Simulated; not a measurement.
**AlFS₂ with the probe Cl-: a probe moved round a molecule**

A grid of calculations on AlFS₂ (SMILES [F][Al]1[S][S]1) with the probe Cl-, to see where the energy is lowest and how it rises around there.

Method: RKS PBE0-D4/def2-SVPD; program: unnamed code.

## Step 1: The system as given

4 atoms, charge 0, spin multiplicity 1.

Atoms are counted from 1 here; the program's logs count them from 0.

Bond lengths: F1–Al2 1.676 Å, Al2–S3 2.152 Å, Al2–S4 2.152 Å, S3–S4 2.324 Å. Angles: F1–Al2–S3 147.3°, F1–Al2–S4 147.3°, S3–Al2–S4 65.4°, Al2–S3–S4 57.3°, Al2–S4–S3 57.3°.

Coordinates:

```xyz
4
charge 0, multiplicity 1
F    -1.08303   -0.23789    1.85638
Al   -0.24367   -0.05356    0.41770
S    -0.14545    0.89028   -1.51346
S     1.47216   -0.59883   -0.76063
```

## Step 2: Relaxing the molecule

Contents of input.yaml:

```yaml
crystal:
  periodic: [false, false, false]
  atoms:
    - { symbol: F, position_ang: [-1.08303, -0.237889, 1.856382] }
    - { symbol: Al, position_ang: [-0.24367, -0.053561, 0.417703] }
    - { symbol: S, position_ang: [-0.14545, 0.890282, -1.513456] }
    - { symbol: S, position_ang: [1.47216, -0.598832, -0.76063] }
basis:
  gaussian: { orbitals: def2-SVPD }
hamiltonian:
  xc: pbe0
  dispersion: d4
output:
  forces: true
relax:
  f_tol: 0.003
  max_steps: 120
```

The run is started by

```
> dft run input.yaml --threads 1 --pin off --max-ram 2560MiB --backend cpu --events-out ev --progress --plain --runs-dir out
```

Log (excerpt; [...] marks lines left out):

```text
Warning: RAYON_NUM_THREADS=1 ignored (pool sized by the plan → 1); use --threads N
[...]
Functional definition: PBE0
[...]
971 factors; integrals over basis functions are off by at most 2.9e-4 eV
[...]
mean field -30963.80272147 eV, -1137.8987619947 hartree, gradient 4.0e-5 eV, S^2 0.000000; 0 other end points of the search recorded, 0 dependent functions left out
[...]
reference -30963.80276035 eV, -1137.8987634235 hartree; 27, 27 occupied and 74, 74 virtual orbitals, 971 factors
relax step   1: F+E_penalty+E_count = -30963.90792156 eV  Δ(F+E_penalty+E_count) = +0.000e0 eV  max|allowed force component| = 4.701e-1 eV/Å  Δτ_max = 0.0000 Å  (25 SCF iters, accepted)
[...]
relax step   3: F+E_penalty+E_count = -30963.92583339 eV  Δ(F+E_penalty+E_count) = -3.338e-3 eV  max|allowed force component| = 1.927e-2 eV/Å  Δτ_max = 0.0101 Å  (26 SCF iters, accepted)
[...]
relax step   4: F+E_penalty+E_count = -30963.92584413 eV  Δ(F+E_penalty+E_count) = -1.074e-5 eV  max|allowed force component| = 1.404e-4 eV/Å  Δτ_max = 0.0006 Å  (21 SCF iters, accepted)
971 factors; integrals over basis functions are off by at most 2.7e-4 eV
[...]
mean field -30963.82020079 eV, -1137.8994043479 hartree, gradient 1.1e-5 eV, S^2 0.000000; 1 other end points of the search recorded, 0 dependent functions left out
[...]
reference -30963.82023989 eV, -1137.8994057847 hartree; 27, 27 occupied and 74, 74 virtual orbitals, 971 factors
Total energy: -30963.92588323 eV, -1137.9032881058 hartree
Atom 0 at    -1.074528    -0.236048     1.841839 Å, force    -0.000075    -0.000019     0.000137 eV/Å
Atom 1 at    -0.244663    -0.053748     0.419382 Å, force    -0.000055    -0.000008     0.000081 eV/Å
Atom 2 at    -0.133171     0.874705    -1.499582 Å, force     0.000136    -0.000050    -0.000078 eV/Å
Atom 3 at     1.452372    -0.584909    -0.761641 Å, force    -0.000005     0.000078    -0.000140 eV/Å
Dipole moment:    -0.132050    -0.029009     0.226350 e Å
```

It took 15 s on 1 thread of Arm Neoverse V2, shared host; peak memory 0.2 GiB.

Relaxation path:

```tsv
step	energy from step 1 (eV)	largest force component (eV/Å)
1	0.0000	0.4701
2	-0.0146	0.2720
3	-0.0179	0.0193
4	-0.0179	0.0001
```

Close pairs (by a distance rule), those that changed most:

```tsv
bond	before (Å)	after (Å)	change (Å)
S3–S4	2.324	2.278	-0.046
F1–Al2	1.676	1.657	-0.019
Al2–S4	2.152	2.135	-0.017
Al2–S3	2.152	2.135	-0.017
```

## Step 3: The part Cl− alone, at the geometry typed

Contents of input.yaml:

```yaml
crystal:
  periodic: [false, false, false]
  atoms:
    - { symbol: Cl, position_ang: [0.0, 0.0, 0.0] }
total_charge: -1
basis:
  gaussian: { orbitals: def2-SVPD }
hamiltonian:
  xc: pbe0
```

The run is started by

```
> dft run input.yaml --threads 1 --pin off --max-ram 2560MiB --backend cpu --events-out ev --progress --plain --runs-dir out
```

Log:

```text
Warning: RAYON_NUM_THREADS=1 ignored (pool sized by the plan → 1); use --threads N
Engine: dft, aarch64-unknown-linux-gnu
[... 1 set-up line as earlier in the session ...]
  parameter a = 0.25
  parameter kappa = 0.804
  parameter beta = 0.06672455060314922
  exchange = (1 - a)*pbe_x(kappa = kappa, mu = beta*pi^2/3) + a*exact_x
  correlation = pbe_c(beta = beta)
241 factors; their error is unknown
mean field evaluation 1: about -12514.4560 eV, gradient 2.8e1 eV
mean field evaluation 2: about -12514.5156 eV, gradient 2.9e1 eV
mean field evaluation 4: about -12516.6743 eV, gradient 1.3e-1 eV
mean field evaluation 8: about -12516.7547 eV, gradient 1.6e-4 eV
mean field -12516.75470856 eV, -459.9822513785 hartree, gradient 1.4e-6 eV, S^2 0.000000; 0 other end points of the search recorded, 0 dependent functions left out
reference -12516.75472559 eV, -459.9822520042 hartree; 9, 9 occupied and 18, 18 virtual orbitals, 241 factors
Total energy: -12516.75472559 eV, -459.9822520042 hartree
```

Run time: 0.15 s. Hardware: 1 thread of Arm Neoverse V2, shared host; peak memory 0.059 GiB.

## Step 4: Setting up the map

The probe is moved over a plane parallel to the molecule's main plane, 2.30 Å above it (x and y are the axes of that plane, centred on the molecule).

First coordinate, x of the probe's Cl atom: 17 values from −3.36 Å. Second coordinate, y of the probe's Cl atom: 15 values from −2.94 Å.

Nothing else is relaxed (molecule and probe rigid). Energies count from molecule and probe far apart, each relaxed in its own basis (no counterpoise correction). Points are written as (first, second).

The probe Cl- moves over a plane: parallel to the molecule's main plane, 2.30 Å above it. The molecule is turned into the frame of its main axes, as the inputs below show.

Of the runs on the grid, 2 are shown in the steps below; the others differ only in the two coordinates.

## Step 5: Point (0.84 Å, 0.00 Å)

Contents of input.yaml:

```yaml
crystal:
  periodic: [false, false, false]
  atoms:
    - { symbol: F, position_ang: [2.145392, 0.0, 0.0] }
    - { symbol: Al, position_ang: [0.4885, 2.0e-06, 1.0e-06] }
    - { symbol: S, position_ang: [-1.316944, -1.138968, 0.0] }
    - { symbol: S, position_ang: [-1.316948, 1.138965, 0.0] }
    - { symbol: Cl, position_ang: [0.84, 0.0, 2.3] }
total_charge: -1
basis:
  gaussian: { orbitals: def2-SVPD }
hamiltonian:
  xc: pbe0
  dispersion: d4
output:
  forces: true
```

The run is started by

```
> dft run input.yaml --threads 1 --pin off --max-ram 2560MiB --backend cpu --events-out ev --progress --plain --runs-dir out
```

Log (excerpt; [...] marks lines left out):

```text
Warning: RAYON_NUM_THREADS=1 ignored (pool sized by the plan → 1); use --threads N
[...]
[... 1 set-up line as earlier in the session ...]
[...]
1168 factors; integrals over basis functions are off by at most 6.9e-4 eV
[...]
mean field -43482.38575138 eV, -1597.9482029434 hartree, gradient 2.0e-5 eV, S^2 0.000000; 0 other end points of the search recorded, 0 dependent functions left out
[...]
reference -43482.38578565 eV, -1597.9482042032 hartree; 36, 36 occupied and 92, 92 virtual orbitals, 1168 factors
Total energy: -43482.57924119 eV, -1597.9553135628 hartree
Atom 0 at     2.145392     0.000000     0.000000 Å, force     1.319964     0.000001    -2.242503 eV/Å
Atom 1 at     0.488500     0.000002     0.000001 Å, force     0.819474     0.000000     3.495853 eV/Å
Atom 2 at    -1.316944    -1.138968     0.000000 Å, force    -0.964089    -0.022872    -0.850797 eV/Å
Atom 3 at    -1.316948     1.138965     0.000000 Å, force    -0.964089     0.022870    -0.850797 eV/Å
Atom 4 at     0.840000     0.000000     2.300000 Å, force    -0.211261    -0.000000     0.448244 eV/Å
Dipole moment:    -0.035010     0.000000    -0.707933 e Å
```

Run time: 6.5 s. Hardware: 1 thread of Arm Neoverse V2, shared host; peak memory 0.3 GiB.

Energy on the map's scale: −183 kJ/mol.

## Step 6: Point (2.10 Å, 2.10 Å)

Changes to input.yaml since step 5:

```diff
@@ -7,3 +7,3 @@
     - { symbol: S, position_ang: [-1.316948, 1.138965, 0.0] }
-    - { symbol: Cl, position_ang: [0.84, 0.0, 2.3] }
+    - { symbol: Cl, position_ang: [2.1, 2.1, 2.3] }
 total_charge: -1
```

The run is started by

```
> dft run input.yaml --threads 1 --pin off --max-ram 2560MiB --backend cpu --events-out ev --progress --plain --runs-dir out
```

Log (excerpt; [...] marks lines left out):

```text
Warning: RAYON_NUM_THREADS=1 ignored (pool sized by the plan → 1); use --threads N
[...]
[... 1 set-up line as earlier in the session ...]
[...]
1168 factors; integrals over basis functions are off by at most 4.8e-4 eV
[...]
mean field -43481.24118603 eV, -1597.9061409429 hartree, gradient 7.8e-5 eV, S^2 0.000000; 0 other end points of the search recorded, 0 dependent functions left out
[...]
reference -43481.24122258 eV, -1597.9061422860 hartree; 36, 36 occupied and 92, 92 virtual orbitals, 1168 factors
Total energy: -43481.39888123 eV, -1597.9119361344 hartree
Atom 0 at     2.145392     0.000000     0.000000 Å, force    -0.003137    -0.655358    -0.792812 eV/Å
Atom 1 at     0.488500     0.000002     0.000001 Å, force     1.106359     1.177927     1.410337 eV/Å
Atom 2 at    -1.316944    -1.138968     0.000000 Å, force    -0.286902    -0.119108    -0.148126 eV/Å
Atom 3 at    -1.316948     1.138965     0.000000 Å, force    -0.409690    -0.154296    -0.253839 eV/Å
Atom 4 at     2.100000     2.100000     2.300000 Å, force    -0.406631    -0.249166    -0.215561 eV/Å
Dipole moment:    -1.065377    -1.185486    -1.350865 e Å
```

It took 6.9 s on 1 thread of Arm Neoverse V2, shared host; peak memory 0.29 GiB.

On the map this point reads −69 kJ/mol.

## Step 7: The map

129 points were computed, 112 more follow by symmetry, and 14 have no value (skipped by design, atoms too close, or no result). Energies in kJ/mol, from molecule and probe far apart, each relaxed in its own basis (no counterpoise correction); the table lists every other line.

```
y of the probe's Cl atom (Å) ↓, x of the probe's Cl atom (Å) →  −3.36  −2.52  −1.68  −0.84  0.00  0.84  1.68  2.52  3.36
                                                          2.94    −12    −18    −25    −36   −53   −62   −55   −40   −26
                                                          2.52    −11     −9     −2    −17   −54   −78   −69   −47   −29
                                                          2.10     −9      8     41     24   −51   −97   −85   −54   −31
                                                          1.68     −7     27     94     76   −49  −121  −101   −57   −31
                                                          1.26     −7     37      –      –   −58  −146  −110   −53   −28
                                                          0.84     −8     35      –      –   −81  −168  −111   −41   −23
                                                          0.42    −10     30    117     78  −106  −180  −105   −26   −17
                                                          0.00    −10     28    112     64  −115  −183  −101   −19   −15
                                                         −0.42    −10     30    117     78  −106  −180  −105   −26   −17
                                                         −0.84     −8     35      –      –   −81  −168  −111   −41   −23
                                                         −1.26     −7     37      –      –   −58  −146  −110   −53   −28
                                                         −1.68     −7     27     94     76   −49  −121  −101   −57   −31
                                                         −2.10     −9      8     41     24   −51   −97   −85   −54   −31
                                                         −2.52    −11     −9     −2    −17   −54   −78   −69   −47   −29
                                                         −2.94    −12    −18    −25    −36   −53   −62   −55   −40   −26
```

The largest force on an atom (eV/Å) at each point:

```
y of the probe's Cl atom (Å) ↓, x of the probe's Cl atom (Å) →  −3.36  −2.52  −1.68  −0.84  0.00  0.84  1.68  2.52  3.36
                                                          2.94   0.68   0.84   1.16   1.19  1.30  1.52  1.51  1.30  1.07
                                                          2.52   0.71   0.90   1.39   1.47  1.61  1.98  1.92  1.57  1.23
                                                          2.10   0.74   0.96   2.23   2.30  2.02  2.54  2.40  1.86  1.39
                                                          1.68   0.77   1.50   3.60   3.86  2.65  3.15  2.89  2.15  1.54
                                                          1.26   0.79   1.83      –      –  3.66  3.63  3.34  2.39  1.65
                                                          0.84   0.79   1.81      –      –  3.84  3.79  3.64  2.66  1.72
                                                          0.42   0.78   1.70   4.38   5.14  3.22  3.69  3.92  3.37  1.74
                                                          0.00   0.78   1.67   4.48   4.95  3.13  3.59  4.25  3.67  1.75
                                                         −0.42   0.78   1.70   4.38   5.14  3.22  3.69  3.92  3.37  1.74
                                                         −0.84   0.79   1.81      –      –  3.84  3.79  3.64  2.66  1.72
                                                         −1.26   0.79   1.83      –      –  3.66  3.63  3.34  2.39  1.65
                                                         −1.68   0.77   1.50   3.60   3.86  2.65  3.15  2.89  2.15  1.54
                                                         −2.10   0.74   0.96   2.23   2.30  2.02  2.54  2.40  1.86  1.39
                                                         −2.52   0.71   0.90   1.39   1.47  1.61  1.98  1.92  1.57  1.23
                                                         −2.94   0.68   0.84   1.16   1.19  1.30  1.52  1.51  1.30  1.07
```

## Step 8: Outcome

| quantity | value |
| --- | --- |
| lowest point | (0.84 Å, 0.00 Å) [nearest 1 Al at 2.33 Å], −183 kJ/mol |
| highest computed point (blank points may lie higher) | (−1.26 Å, −0.42 Å), 309 kJ/mol above the lowest |
| largest force on an atom (eV/Å) | 0.68 at (−3.36 Å, −2.94 Å) to 5.23 at (−1.26 Å, 0.00 Å); 3.59 at the lowest point |
| time for the whole task | 16 min on 1 thread, shared host |

In words: The lowest computed point is at (0.84 Å, 0.00 Å) [nearest 1 Al at 2.33 Å], −183 kJ/mol from molecule and probe far apart, each relaxed in its own basis (no counterpoise correction). The highest computed point, (−1.26 Å, 0.42 Å) [nearest 1 S at 2.41 Å], lies 309 kJ/mol above the lowest. No counterpoise correction was made, so wells between separate parts tend to come out somewhat too deep.
